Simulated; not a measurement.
# CsSn3: a trial structure relaxed, part 2 of 3

Aim: relax CsSn3 from this start, A15 type (Pm-3n, No. 223), and see where it ends.

DFT PBE, scalar-relativistic, plane waves, PAW. The steps go on from the part before.

**3. Full relaxation (candidate A)**

input.yaml

```yaml
crystal:
  lattice:
    - [6.8940478146, 0.0, 0.0]
    - [0.0, 6.8940478146, 0.0]
    - [0.0, 0.0, 6.8940478146]
  atoms:
    - { symbol: Cs, position: [0.0, 0.0, 0.0] }
    - { symbol: Cs, position: [0.5, 0.5, 0.5] }
    - { symbol: Sn, position: [0.0, 0.5, 0.25] }
    - { symbol: Sn, position: [0.0, 0.5, 0.75] }
    - { symbol: Sn, position: [0.25, 0.0, 0.5] }
    - { symbol: Sn, position: [0.75, 0.0, 0.5] }
    - { symbol: Sn, position: [0.5, 0.75, 0.0] }
    - { symbol: Sn, position: [0.5, 0.25, 0.0] }
basis:
  ecutwfc: 420
kpoints:
  mp_grid: { grid: [6, 6, 6] }
hamiltonian:
  xc: pbe
scf:
  occupations: { method: gaussian, width: 0.1 }
output:
  forces: true
  stress: true
  eigenvalues: true
relax:
  adjacent_minimum: "off"
  f_tol: 0.01
  max_steps: 80
  cell: { stress_tol: 0.05 }
```

Started as:

```console
$ dft run input.yaml --threads 1 --pin off --max-ram 2560MiB --backend cpu --events-out ev --progress --plain --runs-dir out
```

Standard output:

```text
Warning: RAYON_NUM_THREADS=1 ignored (pool sized by the plan → 1); use --threads N
Engine: dft, aarch64-unknown-linux-gnu
Pseudopotentials: kind: paw
Pseudopotential: Cs, paw, valence charge 9, recommended cutoff 420 eV (normal), Cs.paw
Pseudopotential: Sn, paw, valence charge 14, recommended cutoff 420 eV (normal), Sn.paw
Functional definition: PBE
  parameter kappa = 0.804
  parameter beta = 0.06672455060314922
  exchange = pbe_x(kappa = kappa, mu = beta*pi^2/3)
  correlation = pbe_c(beta = beta)
Crystal: 8 atoms, lattice volume = 327.660 Å³
Basis set: ecut = 420 eV, 6403 PW (Γ), exchange–correlation on 96×96×96 points (8 copies of the dense FFT grid, shifted against one another)
Bands: 62, of which v1, the nominal top of the filled ones, is band 51 counted from 1 (50 counted from 0)
Symmetry: 48 space group operations
Space group: Pm-3n (ITA 223), of the structure as read, at distance tolerance 6.9e-5 Å
k-points: 20 of 216
Non-local potential: Cs, projectors of the file, l = 0: 3, l = 1: 2, l = 2: 2, l = 3: 2
Non-local potential: Sn, projectors of the file, l = 0: 2, l = 1: 2, l = 2: 2, l = 3: 2
PAW form: soft (Blöchl's): semilocal exchange-correlation on the pseudo side does not see the compensation charge
PAW one-centre angular grid: Cs, 194 points (default); XC on 64 Gauss nodes
PAW one-centre angular grid: Sn, 590 points (default); XC on 64 Gauss nodes
Initial density: superposition of atomic densities (neutral atoms: chi_scale 0, normalization atom), corrected by the library's trained network
Initial wavefunctions: pseudopotential atomic-orbital guess
Functional: x = pbe(κ = 0.804, μ = 0.2195149727645171), c = pbe(β = 0.06672455060314922)
SCF iter   1: F=—  HF=-47483.870726 eV  |F-HF|=—  |Δ(HF+E_count)|=         —  Δρ=2.16e-3  dr2=2.92e-2  ethr=1.77e-3  ⟨swp⟩=10.7  Hψ=5686  notcnv=0
preconditioner: auto → Kerker (q_TF=auto, 2.246 Å⁻¹)  [metal: Δε(μ)=0.009 eV  Ē_g=6.954 eV  σ=0.100 eV  W_gap=0.05  n_scr=80 (ndim 8)  ℏωp=12.6 eV  f_vac=0.000  D(μ)=7.92/eV (n_scr^D=56)]
SCF iter   2: F=—  HF=-47483.865913 eV  |F-HF|=—  |Δ(HF+E_count)|=   4.81e-3  Δρ=1.50e-3  dr2=1.48e-2  ethr=2.87e-5  ⟨swp⟩=2.0  Hψ=2419  notcnv=0
SCF iter   3: F=—  HF=-47483.863503 eV  |F-HF|=—  |Δ(HF+E_count)|=   2.41e-3  Δρ=7.61e-4  dr2=2.35e-3  ethr=1.45e-5  ⟨swp⟩=2.1  Hψ=2138  notcnv=0
SCF iter   4: F=—  HF=-47483.862470 eV  |F-HF|=—  |Δ(HF+E_count)|=   1.03e-3  Δρ=3.75e-4  dr2=4.36e-4  ethr=2.30e-6  ⟨swp⟩=2.0  Hψ=2154  notcnv=0
SCF iter   5: F=—  HF=-47483.862375 eV  |F-HF|=—  |Δ(HF+E_count)|=   9.46e-5  Δρ=1.80e-4  dr2=9.18e-5  ethr=4.27e-7  ⟨swp⟩=2.0  Hψ=2186  notcnv=0
SCF iter   6: F=—  HF=-47483.862389 eV  |F-HF|=—  |Δ(HF+E_count)|=   1.40e-5  Δρ=7.64e-5  dr2=1.76e-5  ethr=9.00e-8  ⟨swp⟩=2.0  Hψ=2156  notcnv=0
SCF iter   7: F=—  HF=-47483.862380 eV  |F-HF|=—  |Δ(HF+E_count)|=   9.30e-6  Δρ=2.66e-5  dr2=2.23e-6  ethr=1.73e-8  ⟨swp⟩=2.0  Hψ=2198  notcnv=0
SCF iter   8: F=—  HF=-47483.862379 eV  |F-HF|=—  |Δ(HF+E_count)|=   1.23e-6  Δρ=5.31e-6  dr2=1.13e-7  ethr=2.19e-9  ⟨swp⟩=2.0  Hψ=2205  notcnv=0
SCF iter   9: F=-47483.862379 eV  HF=-47483.862379 eV  |F-HF|=7.68e-9  |Δ(HF+E_count)|=   4.52e-8  Δρ=1.58e-6  dr2=6.63e-9  ethr=9.80e-11  ⟨swp⟩=12.8  Hψ=5819  notcnv=0
the search or the solves at the SCF's close seem to have found levels that the self-consistency loop had missed (the run counts 1). By its estimate they hold under 1e-12 electrons; where the run keeps them, the occupations were computed again with them
SCF 1 converged in 9 iterations: F = -47483.862379 eV  dr2 = 6.63e-9
relax step   1: F+E_penalty+E_count = -47483.86237857 eV  Δ(F+E_penalty+E_count) = +0.000e0 eV  max|allowed force component| = 1.915e-17 eV/Å  Δτ_max = 0.0000 Å  P = -2.516 GPa  Ω = 327.660 Å³  (9 SCF iters, dr2 threshold 1.00e-7 eV, accepted)
Crystal: 8 atoms, lattice volume = 302.970 Å³
Basis set: ecut = 420 eV, 5887 PW (Γ), exchange–correlation on 96×96×96 points (8 copies of the dense FFT grid, shifted against one another)
Initial density: handed on by an earlier stage of this run
Initial wavefunctions: those handed on with the density
iter 1 solved again at ethr=5.33e-6 eV; its pass at ethr=3.10e-3 eV (dr2=5.44e-3 eV) is discarded
SCF iter   1: F=—  HF=-47484.176205 eV  |F-HF|=—  |Δ(HF+E_count)|=         —  Δρ=9.79e-4  dr2=6.07e-3  ethr=5.33e-6  ⟨swp⟩=2.1  Hψ=8406  notcnv=0
preconditioner: auto → Kerker (q_TF=auto, 2.276 Å⁻¹)  [metal: Δε(μ)=0.006 eV  Ē_g=7.120 eV  σ=0.100 eV  W_gap=0.03  n_scr=56 (ndim 8)  ℏωp=13.2 eV  f_vac=0.000  D(μ)=8.60/eV (n_scr^D=56)]
SCF iter   2: F=—  HF=-47484.174833 eV  |F-HF|=—  |Δ(HF+E_count)|=   1.37e-3  Δρ=6.81e-4  dr2=3.16e-3  ethr=5.33e-6  ⟨swp⟩=1.0  Hψ=1240  notcnv=0
SCF iter   3: F=—  HF=-47484.173798 eV  |F-HF|=—  |Δ(HF+E_count)|=   1.03e-3  Δρ=1.28e-4  dr2=1.54e-4  ethr=3.10e-6  ⟨swp⟩=2.9  Hψ=2317  notcnv=0
SCF iter   4: F=—  HF=-47484.173805 eV  |F-HF|=—  |Δ(HF+E_count)|=   7.31e-6  Δρ=6.02e-5  dr2=3.28e-5  ethr=1.51e-7  ⟨swp⟩=3.0  Hψ=2300  notcnv=0
SCF iter   5: F=—  HF=-47484.173798 eV  |F-HF|=—  |Δ(HF+E_count)|=   7.51e-6  Δρ=3.48e-5  dr2=5.46e-6  ethr=3.21e-8  ⟨swp⟩=2.0  Hψ=2236  notcnv=0
SCF iter   6: F=-47484.173795 eV  HF=-47484.173795 eV  |F-HF|=1.29e-8  |Δ(HF+E_count)|=   2.62e-6  Δρ=6.79e-6  dr2=2.26e-7  ethr=7.84e-10  ⟨swp⟩=7.2  Hψ=6747  notcnv=0
SCF 2 converged in 6 iterations: F = -47484.173795 eV  dr2 = 2.26e-7
relax step   2: F+E_penalty+E_count = -47484.17379526 eV  Δ(F+E_penalty+E_count) = -3.114e-1 eV  max|allowed force component| = 6.592e-17 eV/Å  Δτ_max = 0.0000 Å  P = -1.412 GPa  Ω = 302.970 Å³  energy of the carried Pulay correction = +1.821e-3 eV  (6 SCF iters, dr2 threshold 8.00e-7 eV, accepted)
Crystal: 8 atoms, lattice volume = 276.396 Å³
Basis set: ecut = 420 eV, 5449 PW (Γ), exchange–correlation on 96×96×96 points (8 copies of the dense FFT grid, shifted against one another)
iter 1 solved again at ethr=6.92e-6 eV; its pass at ethr=3.10e-3 eV (dr2=7.06e-3 eV) is discarded
SCF iter   1: F=—  HF=-47484.264166 eV  |F-HF|=—  |Δ(HF+E_count)|=         —  Δρ=1.27e-3  dr2=7.78e-3  ethr=6.92e-6  ⟨swp⟩=2.1  Hψ=8349  notcnv=0
preconditioner: auto → Kerker (q_TF=auto, 2.311 Å⁻¹)  [metal: Δε(μ)=0.018 eV  Ē_g=17.392 eV  σ=0.100 eV  W_gap=0.10  n_scr=56 (ndim 8)  ℏωp=22.6 eV  f_vac=0.000  D(μ)=9.42/eV (n_scr^D=80)]
SCF iter   2: F=—  HF=-47484.262361 eV  |F-HF|=—  |Δ(HF+E_count)|=   1.81e-3  Δρ=8.67e-4  dr2=3.82e-3  ethr=6.92e-6  ⟨swp⟩=1.0  Hψ=1240  notcnv=0
SCF iter   3: F=—  HF=-47484.261151 eV  |F-HF|=—  |Δ(HF+E_count)|=   1.21e-3  Δρ=1.42e-4  dr2=1.48e-4  ethr=3.75e-6  ⟨swp⟩=3.0  Hψ=2398  notcnv=0
SCF iter   4: F=—  HF=-47484.261160 eV  |F-HF|=—  |Δ(HF+E_count)|=   8.66e-6  Δρ=6.59e-5  dr2=3.18e-5  ethr=1.45e-7  ⟨swp⟩=3.0  Hψ=2318  notcnv=0
SCF iter   5: F=—  HF=-47484.261154 eV  |F-HF|=—  |Δ(HF+E_count)|=   5.99e-6  Δρ=4.46e-5  dr2=7.43e-6  ethr=3.12e-8  ⟨swp⟩=2.0  Hψ=2233  notcnv=0
SCF iter   6: F=-47484.261150 eV  HF=-47484.261150 eV  |F-HF|=2.43e-7  |Δ(HF+E_count)|=   4.15e-6  Δρ=1.04e-5  dr2=4.47e-7  ethr=7.84e-10  ⟨swp⟩=7.0  Hψ=6743  notcnv=0
SCF 3 converged in 6 iterations: F = -47484.261150 eV  dr2 = 4.47e-7
relax step   3: F+E_penalty+E_count = -47484.26114974 eV  Δ(F+E_penalty+E_count) = -8.735e-2 eV  max|allowed force component| = 1.064e-16 eV/Å  Δτ_max = 0.0000 Å  P = +0.552 GPa  Ω = 276.396 Å³  energy of the carried Pulay correction = +4.080e-3 eV  (6 SCF iters, dr2 threshold 8.00e-7 eV, accepted)
Crystal: 8 atoms, lattice volume = 283.383 Å³
Basis set: ecut = 420 eV, 5497 PW (Γ), exchange–correlation on 96×96×96 points (8 copies of the dense FFT grid, shifted against one another)
iter 1 solved again at ethr=6.10e-7 eV; its pass at ethr=3.10e-3 eV (dr2=6.23e-4 eV) is discarded
SCF iter   1: F=—  HF=-47484.271109 eV  |F-HF|=—  |Δ(HF+E_count)|=         —  Δρ=3.68e-4  dr2=6.49e-4  ethr=6.10e-7  ⟨swp⟩=3.0  Hψ=8161  notcnv=0
preconditioner: auto → Kerker (q_TF=auto, 2.301 Å⁻¹)  [metal: Δε(μ)=0.019 eV  Ē_g=17.383 eV  σ=0.100 eV  W_gap=0.11  n_scr=56 (ndim 8)  ℏωp=22.3 eV  f_vac=0.000  D(μ)=9.16/eV (n_scr^D=80)]
SCF iter   2: F=—  HF=-47484.270952 eV  |F-HF|=—  |Δ(HF+E_count)|=   1.56e-4  Δρ=2.51e-4  dr2=3.18e-4  ethr=6.10e-7  ⟨swp⟩=1.0  Hψ=1240  notcnv=0
SCF iter   3: F=—  HF=-47484.270856 eV  |F-HF|=—  |Δ(HF+E_count)|=   9.64e-5  Δρ=3.98e-5  dr2=1.09e-5  ethr=3.11e-7  ⟨swp⟩=3.0  Hψ=2401  notcnv=0
SCF iter   4: F=—  HF=-47484.270854 eV  |F-HF|=—  |Δ(HF+E_count)|=   2.24e-6  Δρ=1.96e-5  dr2=2.84e-6  ethr=1.07e-8  ⟨swp⟩=2.0  Hψ=2220  notcnv=0
SCF iter   5: F=-47484.270852 eV  HF=-47484.270853 eV  |F-HF|=8.53e-7  |Δ(HF+E_count)|=   5.19e-7  Δρ=1.39e-5  dr2=7.33e-7  ethr=7.47e-10  ⟨swp⟩=9.4  Hψ=5877  notcnv=0
SCF 4 converged in 5 iterations: F = -47484.270852 eV  dr2 = 7.33e-7
relax step   4: F+E_penalty+E_count = -47484.27085249 eV  Δ(F+E_penalty+E_count) = -9.703e-3 eV  max|allowed force component| = 8.009e-17 eV/Å  Δτ_max = 0.0000 Å  P = -0.065 GPa  Ω = 283.383 Å³  energy of the carried Pulay correction = +3.452e-3 eV  (5 SCF iters, dr2 threshold 7.62e-7 eV, accepted)
Crystal: 8 atoms, lattice volume = 282.618 Å³
iter 1 solved again at ethr=6.61e-9 eV; its pass at ethr=3.10e-3 eV (dr2=6.74e-6 eV) is discarded
SCF iter   1: F=—  HF=-47484.271092 eV  |F-HF|=—  |Δ(HF+E_count)|=         —  Δρ=4.75e-5  dr2=1.13e-5  ethr=6.61e-9  ⟨swp⟩=4.0  Hψ=6932  notcnv=0
preconditioner: auto → Kerker (q_TF=auto, 2.302 Å⁻¹)  [metal: Δε(μ)=0.019 eV  Ē_g=17.377 eV  σ=0.100 eV  W_gap=0.11  n_scr=56 (ndim 8)  ℏωp=22.3 eV  f_vac=0.000  D(μ)=9.19/eV (n_scr^D=80)]
SCF iter   2: F=—  HF=-47484.271080 eV  |F-HF|=—  |Δ(HF+E_count)|=   1.22e-5  Δρ=3.05e-5  dr2=4.48e-6  ethr=6.61e-9  ⟨swp⟩=3.0  Hψ=2305  notcnv=0
SCF iter   3: F=—  HF=-47484.271078 eV  |F-HF|=—  |Δ(HF+E_count)|=   1.45e-6  Δρ=8.59e-6  dr2=5.12e-7  ethr=4.39e-9  ⟨swp⟩=2.1  Hψ=1482  notcnv=0
SCF iter   4: F=—  HF=-47484.271078 eV  |F-HF|=—  |Δ(HF+E_count)|=   1.56e-7  Δρ=2.25e-6  dr2=3.15e-8  ethr=5.02e-10  ⟨swp⟩=3.0  Hψ=2327  notcnv=0
SCF iter   5: F=-47484.271078 eV  HF=-47484.271078 eV  |F-HF|=1.53e-9  |Δ(HF+E_count)|=   5.88e-9  Δρ=5.80e-7  dr2=2.77e-9  ethr=1.02e-11  ⟨swp⟩=7.0  Hψ=5092  notcnv=0
SCF 5 converged in 5 iterations: F = -47484.271078 eV  dr2 = 2.77e-9
relax step   5: F+E_penalty+E_count = -47484.27107793 eV  Δ(F+E_penalty+E_count) = -2.254e-4 eV  max|allowed force component| = 4.901e-17 eV/Å  Δτ_max = 0.0000 Å  P = -0.001 GPa  Ω = 282.618 Å³  energy of the carried Pulay correction = +3.520e-3 eV  (5 SCF iters, dr2 threshold 1.04e-8 eV, accepted)
Basis set: ecut = 420 eV, 5497 PW (Γ), exchange–correlation on 90×90×90 points (8 copies of the dense FFT grid, shifted against one another)
Initial wavefunctions: pseudopotential atomic-orbital guess (no wavefunctions were taken with the density)
iter 1 solved again at ethr=5.16e-7 eV; its pass at ethr=3.10e-3 eV (dr2=5.26e-4 eV) is discarded
SCF iter   1: F=—  HF=-47484.268054 eV  |F-HF|=—  |Δ(HF+E_count)|=         —  Δρ=9.79e-5  dr2=4.08e-6  ethr=5.16e-7  ⟨swp⟩=3.4  Hψ=9234  notcnv=0
preconditioner: auto → Kerker (q_TF=auto, 2.302 Å⁻¹)  [metal: Δε(μ)=0.019 eV  Ē_g=17.379 eV  σ=0.100 eV  W_gap=0.11  n_scr=56 (ndim 8)  ℏωp=22.3 eV  f_vac=0.000  D(μ)=9.19/eV (n_scr^D=80)]
SCF iter   2: F=—  HF=-47484.268027 eV  |F-HF|=—  |Δ(HF+E_count)|=   2.62e-5  Δρ=4.92e-5  dr2=1.05e-6  ethr=4.00e-9  ⟨swp⟩=2.0  Hψ=2233  notcnv=0
SCF iter   3: F=—  HF=-47484.268030 eV  |F-HF|=—  |Δ(HF+E_count)|=   2.85e-6  Δρ=1.07e-5  dr2=1.05e-7  ethr=1.03e-9  ⟨swp⟩=2.0  Hψ=2222  notcnv=0
SCF iter   4: F=—  HF=-47484.268030 eV  |F-HF|=—  |Δ(HF+E_count)|=   1.21e-7  Δρ=6.41e-7  dr2=1.25e-9  ethr=1.03e-10  ⟨swp⟩=2.7  Hψ=2355  notcnv=0
SCF iter   5: F=—  HF=-47484.268030 eV  |F-HF|=—  |Δ(HF+E_count)|=  5.82e-11  Δρ=1.52e-7  dr2=1.92e-10  ethr=1.23e-12  ⟨swp⟩=2.7  Hψ=2408  notcnv=0
SCF iter   6: F=-47484.268030 eV  HF=-47484.268030 eV  |F-HF|=0.00e0  |Δ(HF+E_count)|=  5.82e-11  Δρ=4.59e-8  dr2=2.19e-11  ethr=1.00e-12  ⟨swp⟩=9.8  Hψ=4734  notcnv=0
SCF 6 converged in 6 iterations: F = -47484.268030 eV  dr2 = 2.19e-11
relax step   6: F+E_penalty+E_count = -47484.26803027 eV  Δ(F+E_penalty+E_count) = +3.048e-3 eV  max|allowed force component| = 2.985e-17 eV/Å  Δτ_max = 0.0000 Å  P = -0.006 GPa  Ω = 282.618 Å³  stress off target by 6.38e-3 GPa  SCF on the basis re-selected at this cell (its energy is not comparable with the rows above)  (6 SCF iters)
basis re-selected at this cell: Δ(F+E_penalty+E_count) = +3.048e-3 eV, ΔP = -0.005 GPa vs the last step (what re-selecting the basis moved, of the pressure what is left beyond the Pulay correction that the steps carried, after the strain that the cell walked since its last selection, with what the two solves' SCF thresholds leave and, on support functions, any second-order correction that the steps lacked; it is no measure of the basis error at this ecutwfc). The dense FFT grid was sized anew with the basis: this SCF ran on 45×45×45 points, the steps before it on 48×48×48, so part of this shift can come from that change (see relax.cell in the input reference). This SCF's stress stands 6.38e-3 GPa from its target on what of the cell is left free (relax.cell.stress_tol is 5.00e-2 GPa) and its largest allowed force component is 2.99e-17 eV/Å (relax.f_tol is 1.00e-2 eV/Å): within both
SCF converged after 6 iterations
Free energy (F): -47484.268030 eV
Harris-Foulkes:  -47484.268030 eV  (|F-HF|=0.00e0)
Internal energy: -47484.222063 eV  (E = F + TS)
E sigma→0 (E₀):  -47484.245046 eV
Entropy (-TS):   -0.045968 eV (-5.746 meV/atom)
Fermi energy:    8.031377 eV
--- Per-component energies (eV) ---
  E_band       = -761.890192
  E_kinetic    = 1397.309301
  E_local      = -6595.005764  (includes V_loc(G=0)·N_el)
  E_nonlocal   = -136.245548
  E_hartree    = 3776.890077
  E_xc         = -2642.677756
  E_vxc        = -826.249821  (∫ρ·V_xc dr)
  E_paw        = -34940.308669  (= ΣΔE_a)
  E_vpaw       = -2155.478635  (= ΣTr[D̂ρ^β])
  E_aug_tail   = -0.000005  (compensation charges beyond the density's cutoff)
  E_ewald      = -8344.183699
  E_smearing   = -0.045968  (= −TS)
  E_closure    = 0.000000  (closes the sum)
  Σ components = -47484.268030   (vs F -47484.268030, Δ=0.00e0)
--- Forces (eV/Å), atoms counted from 1 ---
  atom   1  Cs     0.00000000    -0.00000000    -0.00000000
  atom   2  Cs     0.00000000    -0.00000000     0.00000000
  atom   3  Sn    -0.00000000    -0.00000000    -0.00000000
  atom   4  Sn     0.00000000     0.00000000     0.00000000
  atom   5  Sn     0.00000000    -0.00000000    -0.00000000
  atom   6  Sn    -0.00000000     0.00000000     0.00000000
  atom   7  Sn     0.00000000     0.00000000     0.00000000
  atom   8  Sn    -0.00000000     0.00000000    -0.00000000
  max |Σ_I F_I| component: 2.31e-17 eV/Å
--- Stress (GPa, compression-positive) ---
       -0.006382      -0.000000       0.000000
       -0.000000      -0.006382       0.000000
        0.000000       0.000000      -0.006382
  P = ⅓ Tr σ = -0.0064 GPa (-0.064 kbar)
--- Band table (eV; the first three rows and the last of 20) ---
  k-point 0: bands = ["-13.8036", "-13.7620", "-13.5222", "-13.5222", "-13.5215", "-13.5015", "-13.5005", "-13.5005", "-13.4953", "-13.4953", "-13.4953", "-13.4887", "-13.4887", "-13.4887", "-13.4854", "-13.4854", "-13.4854", "-13.4714", "-13.4714", "-13.4634", "-13.4634", "-13.4634", "-13.4325", "-13.4147", "-13.4147", "-13.4147", "-13.4138", "-13.4138", "-13.4138", "-13.3431", "-13.3431", "-13.3431", "-1.0582", "-1.0582", "-1.0582", "-0.8037", "-0.8037", "-0.8037", "-0.7638", "0.8007", "0.8007", "2.8999", "2.8999", "2.8999", "5.5028", "5.5028", "6.4442", "6.5422", "6.5422", "6.5422", "7.3916", "7.3916", "7.3916", "9.4779", "9.4779", "9.4779", "9.8563", "9.8563", "9.8563", "13.1939", "13.5498", "13.5498"]
  k-point 1: bands = ["-13.8011", "-13.7647", "-13.5225", "-13.5224", "-13.5105", "-13.5004", "-13.5003", "-13.5003", "-13.4962", "-13.4962", "-13.4924", "-13.4890", "-13.4875", "-13.4875", "-13.4832", "-13.4832", "-13.4827", "-13.4721", "-13.4718", "-13.4624", "-13.4620", "-13.4620", "-13.4375", "-13.4183", "-13.4183", "-13.4146", "-13.4142", "-13.4142", "-13.4138", "-13.3551", "-13.3430", "-13.3430", "-1.1498", "-1.1251", "-1.0375", "-1.0375", "-0.8162", "-0.8162", "-0.3459", "0.8812", "0.8869", "2.5688", "2.8563", "2.8563", "5.4226", "5.5794", "6.3221", "6.3221", "6.6410", "7.1113", "7.4812", "7.7798", "7.7798", "9.2152", "9.2260", "9.4958", "9.4958", "9.9491", "9.9491", "12.8727", "12.9097", "13.6165"]
  k-point 2: bands = ["-13.7938", "-13.7723", "-13.5235", "-13.5230", "-13.4996", "-13.4994", "-13.4975", "-13.4975", "-13.4972", "-13.4904", "-13.4873", "-13.4853", "-13.4853", "-13.4796", "-13.4796", "-13.4770", "-13.4761", "-13.4732", "-13.4727", "-13.4613", "-13.4559", "-13.4559", "-13.4500", "-13.4291", "-13.4291", "-13.4144", "-13.4144", "-13.4143", "-13.4138", "-13.3879", "-13.3428", "-13.3428", "-1.3347", "-1.3112", "-0.9834", "-0.9834", "-0.8537", "-0.8537", "0.1459", "0.9070", "1.1301", "1.9792", "2.7718", "2.7718", "5.3336", "5.6942", "6.0735", "6.0735", "7.4953", "7.7451", "7.9274", "8.2292", "8.4069", "8.4069", "8.6979", "9.5078", "9.5078", "10.2276", "10.2276", "11.2009", "12.4216", "13.1526"]
  k-point 19: bands = ["-13.7760", "-13.7760", "-13.5003", "-13.5003", "-13.5003", "-13.5003", "-13.5003", "-13.5003", "-13.4829", "-13.4829", "-13.4829", "-13.4829", "-13.4829", "-13.4829", "-13.4487", "-13.4487", "-13.4487", "-13.4487", "-13.4434", "-13.4434", "-13.4434", "-13.4434", "-13.4434", "-13.4434", "-13.4325", "-13.4325", "-13.4325", "-13.4325", "-13.4325", "-13.4325", "-13.4091", "-13.4091", "-1.1949", "-1.1949", "-1.1949", "-1.1949", "-1.1949", "-1.1949", "1.6105", "1.6105", "1.6105", "1.6105", "1.6105", "1.6105", "5.8498", "5.8498", "8.3802", "8.3802", "8.3802", "8.3802", "8.3802", "8.3802", "8.8248", "8.8248", "8.8248", "8.8248", "9.1739", "9.1739", "9.1739", "9.1739", "9.1739", "9.1739"]
--- Relaxed structure (5 steps of the walk, 5 accepted, 1 SCFs on fresh bases) ---
  F+E_penalty+E_count = -47484.26803027 eV   max|allowed force component| = 2.985e-17 eV/Å   (the final SCF, on the basis selected at the relaxed cell)
  cell:  # Å, volume = 282.6181 Å³
    - [6.5624595499324805, -4.65433069893582e-34, 2.0703746902162785e-33]
    - [-4.65433069893582e-34, 6.5624595499324805, 0.0]
    - [-2.407412430484045e-34, 0.0, 6.5624595499324805]
  atoms:
    - { symbol: Cs, position: [-7.995261311682058e-35, -6.874906223420873e-35, 1.396806343806146e-35] }
    - { symbol: Cs, position: [0.5, 0.5, 0.5] }
    - { symbol: Sn, position: [5.055420459952558e-34, 0.5, 0.25] }
    - { symbol: Sn, position: [1.380073767812635e-34, 0.5, 0.75] }
    - { symbol: Sn, position: [0.25, -1.5139343757607242e-34, 0.5] }
    - { symbol: Sn, position: [0.75, -5.756733645071894e-34, 0.5] }
    - { symbol: Sn, position: [0.5, 0.75, 8.6136391201379e-35] }
    - { symbol: Sn, position: [0.5, 0.25, 4.6560211460204857e-35] }
```

Run time: 3.4 min. Hardware: 1 thread of Arm Neoverse V2, shared host; peak memory 0.68 GiB.

The steps of the relaxation:

| step | E - E(step 1) (eV/cell) | largest force component (eV/Å) | pressure (GPa) | volume (Å³) |
| --- | --- | --- | --- | --- |
| 1 | 0.0000 | 0.0000 | -2.52 | 327.66 |
| 2 | -0.3114 | 0.0000 | -1.41 | 302.97 |
| 3 | -0.3988 | 0.0000 | 0.55 | 276.40 |
| 4 | -0.4085 | 0.0000 | -0.06 | 283.38 |
| 5 | -0.4087 | 0.0000 | 0.00 | 282.62 |
| 6 | -0.4057 | 0.0000 | -0.01 | 282.62 |

Step 1 is the start. Step 6 repeats the geometry before it on a plane-wave basis chosen anew for that cell, so its energy need not be comparable with the rows above.

|  | before | after | change |
| --- | --- | --- | --- |
| a (Å) | 6.894 | 6.562 | -4.8 % |
| b (Å) | 6.894 | 6.562 | -4.8 % |
| c (Å) | 6.894 | 6.562 | -4.8 % |
| volume (Å³/atom) | 40.96 | 35.33 | -13.7 % |
| shortest distance (Å) | 3.447 | 3.281 | -4.8 % |
| space group (0.01 Å) | Pm-3n | Pm-3n | same |

Forces and stress were held to the start's 48 operations: a distortion of lower symmetry was not tested.

[end of part 2 of 3]
